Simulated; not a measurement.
# TiSiB4: elastic constants, part 4 of 4

This session takes TiSiB4 and sets out to find the equilibrium cell, relax to small forces and stress and get the elastic tensor.

DFT PBEsol, scalar-relativistic, plane waves, PAW. Earlier steps stand in the parts before. The cell was made up by rule, so the compound may not exist in this form.

### 8 Elastic constants, atoms relaxed

Input file input.yaml:

```yaml
crystal:
  lattice:
    - [2.9846856171, 0.0, 0.0]
    - [-1.4923428085, 2.5848135667, 0.0]
    - [0.0, 0.0, 6.79292002]
  atoms:
    - { symbol: Ti, position: [0.0, 0.0, 0.0] }
    - { symbol: Si, position: [0.0, 0.0, 0.5] }
    - { symbol: B, position: [0.3333333333, 0.6666666667, 0.7596180743] }
    - { symbol: B, position: [0.3333333333, 0.6666666667, 0.2403819257] }
    - { symbol: B, position: [0.6666666667, 0.3333333333, 0.7596180743] }
    - { symbol: B, position: [0.6666666667, 0.3333333333, 0.2403819257] }
basis:
  ecutwfc: 420
kpoints:
  mp_grid: { grid: [15, 15, 6] }
hamiltonian:
  xc: pbesol
scf:
  occupations: { method: fermi_dirac, width: 0.15 }
output:
  forces: true
  stress: true
  eigenvalues: true
elastic:
  mode: relaxed_ion
  amplitude: 0.005
  stencil: two_point
```

Run with:

```bash
$ dft run input.yaml --threads 1 --pin off --max-ram 1228MiB --backend cpu --events-out ev --progress --plain --runs-dir out
```

Output:

```text
Warning: RAYON_NUM_THREADS=1 ignored (pool sized by the plan → 1); use --threads N
band count auto-derived: 21 (N_el = 28.0; filled up to band 14; 20 by the electrons, moments and atoms)
Engine: dft, aarch64-unknown-linux-gnu
Pseudopotentials: kind: paw
Pseudopotential: Ti, paw, valence charge 12, recommended cutoff 420 eV (normal), Ti.paw
Pseudopotential: Si, paw, valence charge 4, recommended cutoff 420 eV (normal), Si.paw
Pseudopotential: B, paw, valence charge 3, recommended cutoff 420 eV (normal), B.paw
Functional definition: PBEsol
  exchange = pbesol_x
  correlation = pbesol_c
Crystal: 6 atoms, lattice volume = 52.406 Å³
Basis set: ecut = 420 eV, 1007 PW (Γ), exchange–correlation on 48×48×96 points (8 copies of the dense FFT grid, shifted against one another)
Bands: 21, of which v1, the nominal top of the filled ones, is band 14 counted from 1 (13 counted from 0)
Symmetry: 24 space group operations
Space group: P6/mmm (ITA 191), of the structure as read, at distance tolerance 3.7e-5 Å
k-points: 108 of 1350
Non-local potential: Ti, projectors of the file, l = 0: 3, l = 1: 2, l = 2: 3, l = 3: 1
Non-local potential: Si, projectors of the file, l = 0: 2, l = 1: 2, l = 2: 2
Non-local potential: B, projectors of the file, l = 0: 2, l = 1: 2, l = 2: 1
PAW form: soft (Blöchl's): semilocal exchange-correlation on the pseudo side does not see the compensation charge
PAW frozen core: Ti, regenerated for the run's functional, and the local potential with it (the file was generated under x = pbe(κ = 0.804, μ = 0.2195149727645171), c = pbe(β = 0.06672455060314922))
PAW frozen core: Si, regenerated for the run's functional, and the local potential with it (the file was generated under x = pbe(κ = 0.804, μ = 0.2195149727645171), c = pbe(β = 0.06672455060314922))
PAW frozen core: B, regenerated for the run's functional, and the local potential with it (the file was generated under x = pbe(κ = 0.804, μ = 0.2195149727645171), c = pbe(β = 0.06672455060314922))
PAW one-centre angular grid: Ti, 590 points (default); XC on 64 Gauss nodes
PAW one-centre angular grid: Si, 110 points (default); XC on 64 Gauss nodes
PAW one-centre angular grid: B, 110 points (default); XC on 64 Gauss nodes
Initial density: superposition of atomic densities (neutral atoms: chi_scale 0, normalization atom), corrected by the library's trained network
Initial wavefunctions: pseudopotential atomic-orbital guess
Functional: x = pbesol(κ = 0.804, μ = 0.12345679012345678), c = pbesol(β = 0.046)
SCF iter   1: F=—  HF=-3707.787274 eV  |F-HF|=—  |Δ(HF+E_count)|=         —  Δρ=6.24e-3  dr2=4.13e-2  ethr=1.77e-3  ⟨swp⟩=5.1  Hψ=11429  notcnv=0  defer=1
preconditioner: auto → Kerker (q_TF=auto, 2.458 Å⁻¹)  [metal: Δε(μ)=0.106 eV  Ē_g=8.970 eV  σ=0.150 eV  W_gap=0.17  n_scr=10 (ndim 8)  ℏωp=22.9 eV  f_vac=0.000  D(μ)=0.78/eV (n_scr^D=2)]
SCF iter   2: F=—  HF=-3707.781045 eV  |F-HF|=—  |Δ(HF+E_count)|=   6.23e-3  Δρ=3.61e-3  dr2=1.60e-2  ethr=1.47e-4  ⟨swp⟩=1.0  Hψ=3133  notcnv=0
SCF iter   3: F=—  HF=-3707.777823 eV  |F-HF|=—  |Δ(HF+E_count)|=   3.22e-3  Δρ=4.41e-4  dr2=2.93e-4  ethr=5.72e-5  ⟨swp⟩=2.1  Hψ=3282  notcnv=0
SCF iter   4: F=—  HF=-3707.777781 eV  |F-HF|=—  |Δ(HF+E_count)|=   4.27e-5  Δρ=8.51e-5  dr2=3.85e-6  ethr=1.05e-6  ⟨swp⟩=1.4  Hψ=2354  notcnv=0
SCF iter   5: F=—  HF=-3707.777754 eV  |F-HF|=—  |Δ(HF+E_count)|=   2.66e-5  Δρ=2.15e-5  dr2=7.56e-7  ethr=1.37e-8  ⟨swp⟩=2.7  Hψ=3691  notcnv=0
SCF iter   6: F=—  HF=-3707.777753 eV  |F-HF|=—  |Δ(HF+E_count)|=   1.33e-6  Δρ=3.58e-6  dr2=1.44e-8  ethr=2.70e-9  ⟨swp⟩=1.8  Hψ=2723  notcnv=0
SCF iter   7: F=—  HF=-3707.777753 eV  |F-HF|=—  |Δ(HF+E_count)|=   2.95e-9  Δρ=9.82e-7  dr2=7.94e-10  ethr=5.15e-11  ⟨swp⟩=2.6  Hψ=3584  notcnv=0
SCF iter   8: F=—  HF=-3707.777753 eV  |F-HF|=—  |Δ(HF+E_count)|=  8.14e-11  Δρ=1.29e-7  dr2=1.35e-11  ethr=2.84e-12  ⟨swp⟩=1.2  Hψ=2294  notcnv=0
SCF iter   9: F=—  HF=-3707.777753 eV  |F-HF|=—  |Δ(HF+E_count)|=  1.36e-12  Δρ=1.78e-8  dr2=1.68e-13  ethr=4.83e-14 (applied; sched 1.00e-12)  ⟨swp⟩=2.4  Hψ=3108  notcnv=0
SCF iter  10: F=-3707.777753 eV  HF=-3707.777753 eV  |F-HF|=4.55e-13  |Δ(HF+E_count)|=  9.09e-13  Δρ=3.00e-9  dr2=9.85e-15  ethr=1.00e-12  ⟨swp⟩=4.4  Hψ=7147  notcnv=0
SCF 1 converged in 10 iterations: F = -3707.777753 eV  dr2 = 9.85e-15
Crystal: 6 atoms, lattice volume = 52.144 Å³
Symmetry: 8 space group operations
k-points: 256 of 1350
Initial density: handed on by an earlier stage of this run
Initial wavefunctions: pseudopotential atomic-orbital guess (no wavefunctions were taken with the density)
iter 1 solved again at ethr=1.08e-4 eV; its pass at ethr=3.10e-3 eV (dr2=3.03e-2 eV) is discarded
SCF iter   1: F=—  HF=-3707.782395 eV  |F-HF|=—  |Δ(HF+E_count)|=         —  Δρ=8.13e-3  dr2=3.15e-2  ethr=1.08e-4  ⟨swp⟩=1.1  Hψ=34431  notcnv=0
preconditioner: auto → Kerker (q_TF=auto, 2.460 Å⁻¹)  [metal: Δε(μ)=0.023 eV  Ē_g=9.074 eV  σ=0.150 eV  W_gap=0.04  n_scr=10 (ndim 8)  ℏωp=23.0 eV  f_vac=0.000  D(μ)=0.79/eV (n_scr^D=2)]
SCF iter   2: F=—  HF=-3707.776861 eV  |F-HF|=—  |Δ(HF+E_count)|=   5.53e-3  Δρ=3.73e-3  dr2=6.79e-3  ethr=1.08e-4  ⟨swp⟩=1.3  Hψ=5442  notcnv=0
SCF iter   3: F=—  HF=-3707.775355 eV  |F-HF|=—  |Δ(HF+E_count)|=   1.51e-3  Δρ=3.10e-4  dr2=6.09e-5  ethr=2.42e-5  ⟨swp⟩=2.6  Hψ=8252  notcnv=0
SCF iter   4: F=—  HF=-3707.775318 eV  |F-HF|=—  |Δ(HF+E_count)|=   3.69e-5  Δρ=6.74e-5  dr2=6.06e-6  ethr=2.17e-7  ⟨swp⟩=2.5  Hψ=7701  notcnv=0
SCF iter   5: F=—  HF=-3707.775317 eV  |F-HF|=—  |Δ(HF+E_count)|=   1.51e-6  Δρ=9.63e-6  dr2=4.84e-8  ethr=2.17e-8  ⟨swp⟩=1.6  Hψ=5565  notcnv=0
SCF iter   6: F=—  HF=-3707.775318 eV  |F-HF|=—  |Δ(HF+E_count)|=   1.04e-6  Δρ=2.15e-6  dr2=2.20e-9  ethr=1.73e-10  ⟨swp⟩=2.3  Hψ=8651  notcnv=0
SCF iter   7: F=—  HF=-3707.775318 eV  |F-HF|=—  |Δ(HF+E_count)|=  4.03e-10  Δρ=3.78e-7  dr2=7.32e-11  ethr=7.84e-12  ⟨swp⟩=2.8  Hψ=8474  notcnv=0
SCF iter   8: F=—  HF=-3707.775318 eV  |F-HF|=—  |Δ(HF+E_count)|=  2.00e-11  Δρ=6.19e-8  dr2=2.96e-12  ethr=2.62e-13 (applied; sched 1.00e-12)  ⟨swp⟩=2.6  Hψ=8649  notcnv=0
SCF iter   9: F=-3707.775318 eV  HF=-3707.775318 eV  |F-HF|=1.36e-12  |Δ(HF+E_count)|=  4.55e-13  Δρ=1.12e-8  dr2=8.06e-14  ethr=1.00e-12  ⟨swp⟩=2.5  Hψ=18341  notcnv=0
SCF 2 converged in 9 iterations: F = -3707.775318 eV  dr2 = 8.06e-14
relax step   1: F+E_penalty+E_count = -3707.77531767 eV  Δ(F+E_penalty+E_count) = +0.000e0 eV  max|allowed force component| = 2.808e-2 eV/Å  Δτ_max = 0.0000 Å  (9 SCF iters, accepted)
[... from here on, the SCF cycles and remarks between the steps are left out ...]
relax step   2: F+E_penalty+E_count = -3707.77540564 eV  Δ(F+E_penalty+E_count) = -8.797e-5 eV  max|allowed force component| = 1.632e-2 eV/Å  Δτ_max = 0.0014 Å  (8 SCF iters, accepted)
relax step   3: F+E_penalty+E_count = -3707.77543859 eV  Δ(F+E_penalty+E_count) = -3.295e-5 eV  max|allowed force component| = 1.181e-4 eV/Å  Δτ_max = 0.0014 Å  (8 SCF iters, accepted)
relax step   4: F+E_penalty+E_count = -3707.77543860 eV  Δ(F+E_penalty+E_count) = -9.836e-10 eV  max|allowed force component| = 4.517e-7 eV/Å  Δτ_max = 0.0000 Å  (9 SCF iters, accepted)
relax step   1: F+E_penalty+E_count = -3707.77537679 eV  Δ(F+E_penalty+E_count) = +0.000e0 eV  max|allowed force component| = 2.601e-2 eV/Å  Δτ_max = 0.0000 Å  (9 SCF iters, accepted)
relax step   2: F+E_penalty+E_count = -3707.77548956 eV  Δ(F+E_penalty+E_count) = -1.128e-4 eV  max|allowed force component| = 3.995e-4 eV/Å  Δτ_max = 0.0027 Å  (8 SCF iters, accepted)
relax step   3: F+E_penalty+E_count = -3707.77548957 eV  Δ(F+E_penalty+E_count) = -9.047e-9 eV  max|allowed force component| = 5.864e-6 eV/Å  Δτ_max = 0.0000 Å  (9 SCF iters, accepted)
relax step   1: F+E_penalty+E_count = -3707.77593466 eV  Δ(F+E_penalty+E_count) = +0.000e0 eV  max|allowed force component| = 2.394e-2 eV/Å  Δτ_max = 0.0000 Å  (9 SCF iters, accepted)
relax step   2: F+E_penalty+E_count = -3707.77608710 eV  Δ(F+E_penalty+E_count) = -1.524e-4 eV  max|allowed force component| = 1.132e-2 eV/Å  Δτ_max = 0.0022 Å  (8 SCF iters, accepted)
relax step   3: F+E_penalty+E_count = -3707.77613116 eV  Δ(F+E_penalty+E_count) = -4.405e-5 eV  max|allowed force component| = 3.045e-5 eV/Å  Δτ_max = 0.0019 Å  (8 SCF iters, accepted)
relax step   1: F+E_penalty+E_count = -3707.77599970 eV  Δ(F+E_penalty+E_count) = +0.000e0 eV  max|allowed force component| = 2.362e-2 eV/Å  Δτ_max = 0.0000 Å  (9 SCF iters, accepted)
relax step   2: F+E_penalty+E_count = -3707.77620334 eV  Δ(F+E_penalty+E_count) = -2.036e-4 eV  max|allowed force component| = 1.450e-3 eV/Å  Δτ_max = 0.0041 Å  (8 SCF iters, accepted)
relax step   3: F+E_penalty+E_count = -3707.77620411 eV  Δ(F+E_penalty+E_count) = -7.673e-7 eV  max|allowed force component| = 4.921e-6 eV/Å  Δτ_max = 0.0003 Å  (7 SCF iters, accepted)
relax step   1: F+E_penalty+E_count = -3707.77704453 eV  Δ(F+E_penalty+E_count) = +0.000e0 eV  max|allowed force component| = 2.195e-2 eV/Å  Δτ_max = 0.0000 Å  (8 SCF iters, accepted)
relax step   2: F+E_penalty+E_count = -3707.77724768 eV  Δ(F+E_penalty+E_count) = -2.032e-4 eV  max|allowed force component| = 9.749e-3 eV/Å  Δτ_max = 0.0032 Å  (7 SCF iters, accepted)
relax step   3: F+E_penalty+E_count = -3707.77729650 eV  Δ(F+E_penalty+E_count) = -4.882e-5 eV  max|allowed force component| = 1.210e-4 eV/Å  Δτ_max = 0.0026 Å  (7 SCF iters, accepted)
relax step   4: F+E_penalty+E_count = -3707.77729651 eV  Δ(F+E_penalty+E_count) = -7.183e-9 eV  max|allowed force component| = 2.200e-5 eV/Å  Δτ_max = 0.0000 Å  (9 SCF iters, accepted)
relax step   1: F+E_penalty+E_count = -3707.77704453 eV  Δ(F+E_penalty+E_count) = +0.000e0 eV  max|allowed force component| = 2.195e-2 eV/Å  Δτ_max = 0.0000 Å  (8 SCF iters, accepted)
relax step   2: F+E_penalty+E_count = -3707.77729637 eV  Δ(F+E_penalty+E_count) = -2.518e-4 eV  max|allowed force component| = 7.866e-4 eV/Å  Δτ_max = 0.0058 Å  (7 SCF iters, accepted)
relax step   3: F+E_penalty+E_count = -3707.77729650 eV  Δ(F+E_penalty+E_count) = -1.359e-7 eV  max|allowed force component| = 4.158e-4 eV/Å  Δτ_max = 0.0001 Å  (10 SCF iters, accepted)
relax step   4: F+E_penalty+E_count = -3707.77729651 eV  Δ(F+E_penalty+E_count) = -9.664e-9 eV  max|allowed force component| = 2.010e-6 eV/Å  Δτ_max = 0.0000 Å  (9 SCF iters, accepted)
iter 1 solved again at ethr=1.00e-12 eV; its pass at ethr=3.10e-3 eV (dr2=3.87e-11 eV) is discarded
SCF iter   1: F=—  HF=-3707.777324 eV  |F-HF|=—  |Δ(HF+E_count)|=         —  Δρ=3.51e-7  dr2=4.22e-11  ethr=1.00e-12  ⟨swp⟩=2.2  Hψ=40116  notcnv=0
SCF iter   2: F=—  HF=-3707.777297 eV  |F-HF|=—  |Δ(HF+E_count)|=   2.73e-5  Δρ=1.45e-7  dr2=5.52e-12  ethr=1.51e-13 (applied; sched 1.00e-12)  ⟨swp⟩=3.2  Hψ=16466  notcnv=0
SCF iter   3: F=—  HF=-3707.777297 eV  |F-HF|=—  |Δ(HF+E_count)|=  4.55e-13  Δρ=1.01e-7  dr2=2.94e-12  ethr=1.97e-14 (applied; sched 1.00e-12)  ⟨swp⟩=1.0  Hψ=7728  notcnv=0
SCF iter   4: F=—  HF=-3707.777297 eV  |F-HF|=—  |Δ(HF+E_count)|=  9.09e-13  Δρ=5.58e-8  dr2=1.06e-12  ethr=1.05e-14 (applied; sched 1.00e-12)  ⟨swp⟩=1.0  Hψ=7728  notcnv=0
SCF iter   5: F=—  HF=-3707.777297 eV  |F-HF|=—  |Δ(HF+E_count)|=    0.00e0  Δρ=4.72e-8  dr2=7.65e-13  ethr=3.80e-15 (applied; sched 1.00e-12)  ⟨swp⟩=1.0  Hψ=7728  notcnv=0
SCF iter   6: F=—  HF=-3707.777297 eV  |F-HF|=—  |Δ(HF+E_count)|=    0.00e0  Δρ=3.47e-8  dr2=4.13e-13  ethr=2.73e-15 (applied; sched 1.00e-12)  ⟨swp⟩=1.0  Hψ=7728  notcnv=0
iter 7 did not close the SCF: its close was put off for the readings that it lacked (scf_convergence_deferred on its scf_iter line)
SCF iter   7: F=-3707.777297 eV  HF=-3707.777297 eV  |F-HF|=4.55e-13  |Δ(HF+E_count)|=  9.09e-13  Δρ=1.29e-8  dr2=5.69e-14  ethr=1.47e-15 (applied; sched 1.00e-12)  ⟨swp⟩=1.0  Hψ=7728  notcnv=0
iter 8 did not close the SCF: its close was put off for the readings that it lacked (scf_convergence_deferred on its scf_iter line)
SCF iter   8: F=-3707.777297 eV  HF=-3707.777297 eV  |F-HF|=9.09e-13  |Δ(HF+E_count)|=  9.09e-13  Δρ=1.06e-8  dr2=3.93e-14  ethr=3.57e-16 (applied; sched 1.00e-12)  ⟨swp⟩=1.0  Hψ=7728  notcnv=0
iter 9 did not close the SCF: its close was put off for the readings that it lacked (scf_convergence_deferred on its scf_iter line)
SCF iter   9: F=-3707.777297 eV  HF=-3707.777297 eV  |F-HF|=9.09e-13  |Δ(HF+E_count)|=    0.00e0  Δρ=7.39e-9  dr2=1.85e-14  ethr=3.57e-16 (applied; sched 1.00e-12)  ⟨swp⟩=1.0  Hψ=7728  notcnv=0
iter 10 did not close the SCF: its close was put off for the readings that it lacked (scf_convergence_deferred on its scf_iter line)
SCF iter  10: F=-3707.777297 eV  HF=-3707.777297 eV  |F-HF|=1.36e-12  |Δ(HF+E_count)|=  9.09e-13  Δρ=5.66e-11  dr2=1.40e-18  ethr=3.57e-16 (applied; sched 1.00e-12)  ⟨swp⟩=1.0  Hψ=7728  notcnv=0
SCF iter  11: F=-3707.777297 eV  HF=-3707.777297 eV  |F-HF|=9.09e-13  |Δ(HF+E_count)|=  9.09e-13  Δρ=3.24e-11  dr2=9.14e-19  ethr=1.00e-12  ⟨swp⟩=1.1  Hψ=16961  notcnv=0
SCF 28 converged in 11 iterations: F = -3707.777297 eV  dr2 = 9.14e-19
SCF converged after 10 iterations
Free energy (F): -3707.777753 eV
Harris-Foulkes:  -3707.777753 eV  (|F-HF|=4.55e-13)
Internal energy: -3707.715760 eV  (E = F + TS)
E sigma→0 (E₀):  -3707.746756 eV
Entropy (-TS):   -0.061993 eV (-10.332 meV/atom)
Fermi energy:    13.196314 eV
--- Per-component energies (eV) ---
  E_band       = -57.561244
  E_kinetic    = 516.720064
  E_local      = -1313.649043  (includes V_loc(G=0)·N_el)
  E_nonlocal   = 79.241507
  E_hartree    = 585.466797
  E_xc         = -284.909482
  E_vxc        = -327.994480  (∫ρ·V_xc dr)
  E_paw        = -1822.319445  (= ΣΔE_a)
  E_vpaw       = -182.812964  (= ΣTr[D̂ρ^β])
  E_aug_tail   = 0.000082  (compensation charges beyond the density's cutoff)
  E_ewald      = -1468.496029
  E_core_change = 0.229789  (= ΣΔE_core)
  E_smearing   = -0.061993  (= −TS)
  E_closure    = 0.000000  (closes the sum)
  Σ components = -3707.777753   (vs F -3707.777753, Δ=0.00e0)
--- Forces (eV/Å), atoms counted from 1 ---
  atom   1  Ti     0.00000000    -0.00000000     0.00000000
  atom   2  Si    -0.00000000    -0.00000000     0.00000000
  atom   3  B      0.00000000    -0.00000000     0.00000154
  atom   4  B      0.00000000    -0.00000000    -0.00000154
  atom   5  B     -0.00000000     0.00000000     0.00000154
  atom   6  B     -0.00000000     0.00000000    -0.00000154
  max |Σ_I F_I| component: 7.40e-17 eV/Å
--- Stress (GPa, compression-positive) ---
        0.000028       0.000000       0.000000
       -0.000000       0.000028       0.000000
        0.000000       0.000000      -0.000334
  P = ⅓ Tr σ = -0.0001 GPa (-0.001 kbar)
--- Band table (eV; the first three rows and the last of 108) ---
  k-point 0: bands = ["-43.2712", "-19.8138", "-19.4194", "-19.4194", "-1.9079", "0.4330", "3.2331", "8.8053", "10.7875", "11.3629", "11.3629", "12.8526", "12.8526", "14.0926", "14.0926", "15.4533", "15.4533", "15.9099", "17.1133", "17.1133", "20.3670"]
  k-point 1: bands = ["-43.2712", "-19.8139", "-19.4194", "-19.4194", "-1.8515", "0.2248", "3.5854", "8.0890", "11.3863", "11.3863", "11.4737", "12.7921", "12.7921", "14.0699", "14.0699", "15.5127", "15.5127", "15.8323", "17.2731", "17.2731", "20.3011"]
  k-point 2: bands = ["-43.2712", "-19.8139", "-19.4194", "-19.4194", "-1.7149", "-0.1532", "4.4048", "6.9103", "11.4381", "11.4381", "12.4870", "12.6712", "12.6712", "14.0269", "14.0269", "15.6114", "15.6277", "15.6277", "17.7060", "17.7060", "19.4342"]
  k-point 107: bands = ["-43.1959", "-19.7429", "-19.7429", "-19.7035", "4.1498", "4.1498", "4.5986", "5.1781", "5.1781", "5.5149", "9.2359", "9.2359", "11.2095", "11.2095", "11.6964", "15.5200", "16.8477", "16.8643", "16.8643", "16.9488", "16.9488"]
--- Elastic constants: 3 strain directions × 2 members + reference (group order 24) ---
  dense FFT box of the reference and of every strained cell: 24×24×48
  strains applied: 11, 33, 23; error gains: componentwise 1.00 (the most a stress slope's error grows in a printed constant), spectral 1.41 (1 for all six strains in a standard setting)
  C = ∂σ_k/∂η_j (tension-positive GPa; Voigt order 11 22 33 23 13 12):
       559.540     67.751     -9.603      0.000      0.000     -0.000
        67.751    559.540     -9.603     -0.000     -0.000     -0.000
        -9.621     -9.621    387.490     -0.000     -0.000      0.000
         0.000     -0.000      0.000    110.697      0.000     -0.000
        -0.000      0.000     -0.000      0.000    110.697      0.000
         0.000     -0.000     -0.000      0.000      0.000    245.895
  reference stress σ⁰ (GPa):     -0.000     -0.000      0.000     -0.000     -0.000      0.000
  C* (energy form; C + prestress term) asymmetry max|C*_kj − C*_jk| = 1.731e-2 GPa — a small one proves nothing (zero by symmetry where the batch's group is 432, −43m or m−3m); a large one is finite-difference/SCF noise where every solve meets its electron count
  moduli (Voigt/Reuss/Hill, GPa): K = 178.18/168.59/173.38   G = 190.66/163.38/177.02   E = 396.22   ν = 0.119
  mechanically stable: yes (min eigenvalue of sym C = 110.70 GPa)
  strain η (Voigt 11):  stress-route row diagonal C_11 = 559.54 GPa, energy-path curvature d²(F+E_count+ΔE)/dδ²/Ω₀ = 559.49 GPa
         δ    σ_11 (GPa)             F (eV)   n_scf  n_hpsi   n_pw
    -5.000e-3      -2.8419       -3707.7754386      11   98350   1044   relax 4 steps, max|allowed force component| 4.52e-7 eV/Å
     5.000e-3       2.7535       -3707.7754896      11   98315   1053   relax 3 steps, max|allowed force component| 5.86e-6 eV/Å
  strain η (Voigt 33):  stress-route row diagonal C_33 = 387.49 GPa, energy-path curvature d²(F+E_count+ΔE)/dδ²/Ω₀ = 387.56 GPa
         δ    σ_33 (GPa)             F (eV)   n_scf  n_hpsi   n_pw
    -5.000e-3      -1.9706       -3707.7761312      14   49082   1044   relax 3 steps, max|allowed force component| 3.04e-5 eV/Å
     5.000e-3       1.9043       -3707.7762041      11   41478   1053   relax 3 steps, max|allowed force component| 4.92e-6 eV/Å
  strain η (Voigt 23):  stress-route row diagonal C_44 = 110.70 GPa, energy-path curvature d²(F+E_count+ΔE)/dδ²/Ω₀ = 110.74 GPa
         δ    σ_23 (GPa)             F (eV)   n_scf  n_hpsi   n_pw
    -5.000e-3      -0.5535       -3707.7772965      11  141507   1048   relax 4 steps, max|allowed force component| 2.20e-5 eV/Å
     5.000e-3       0.5535       -3707.7772965      11  141429   1048   relax 4 steps, max|allowed force component| 2.01e-6 eV/Å
```

It took 13 min on 1 thread of Arm Neoverse N1, shared host; peak memory 0.64 GiB.

Derived from the tensor and the density, 3.777 g/cm³, with v_l = √((B+4G/3)/ρ), v_t = √(G/ρ), v_m = [(2/v_t³+1/v_l³)/3]^(−1/3) and Θ = (ħ/k_B)·v_m·(6π²n/V)^(1/3):

| quantity | value |
| --- | --- |
| bulk modulus B | 173.4 GPa |
| shear modulus G | 177.0 GPa |
| B/G | 0.98 |
| universal anisotropy index | 0.89 |
| sound speeds v_l, v_t | 10412, 6846 m/s |
| Debye temperature Θ | 1084 K |

Young's modulus by Cartesian direction:

```csv
direction,E (GPa)
"(1, 0, 0)",551
"(0, 1, 0)",551
"(0, 0, 1)",387
"(1, 1, 0)",551
"(1, 0, 1)",296
"(0, 1, 1)",296
"(1, 1, 1)",321
```

### 9 Outcome

This closing draws on all 4 parts. Changes of volume or cell count from the first structure of part 1.

| quantity | value |
| --- | --- |
| relaxed cell | a = 2.985 Å, b = 2.985 Å, c = 6.793 Å, α = 90.00°, β = 90.00°, γ = 120.00° |
| space group (0.01 Å) | P6/mmm (No. 191) |
| volume | 8.73 Å³/atom |
| formation energy (elements from runs with the same settings, not shown) | -0.28 eV/atom |
| C11, C12, C44 (relaxed-ion) | 560, 68, 111 GPa |
| C33, C13, C66 (relaxed-ion) | 387, -10, 246 GPa |
| B, G, E (Hill) (relaxed-ion) | 173, 177, 396 GPa |
| Poisson ratio (relaxed-ion) | 0.12 |
| Debye temperature | 1084 K |
| step 6, run with mp_grids.grid [15, 15, 6], grid left out (against step 5) | refused |

In words: The cell grew by 17.8 % in volume on relaxing. It is stable against strain: the least eigenvalue of C is 111 GPa. B/G = 0.98 lies under 1.75, which by Pugh's rule of thumb suggests brittle behaviour; Young's modulus ranges from about 293 to 551 GPa with direction.
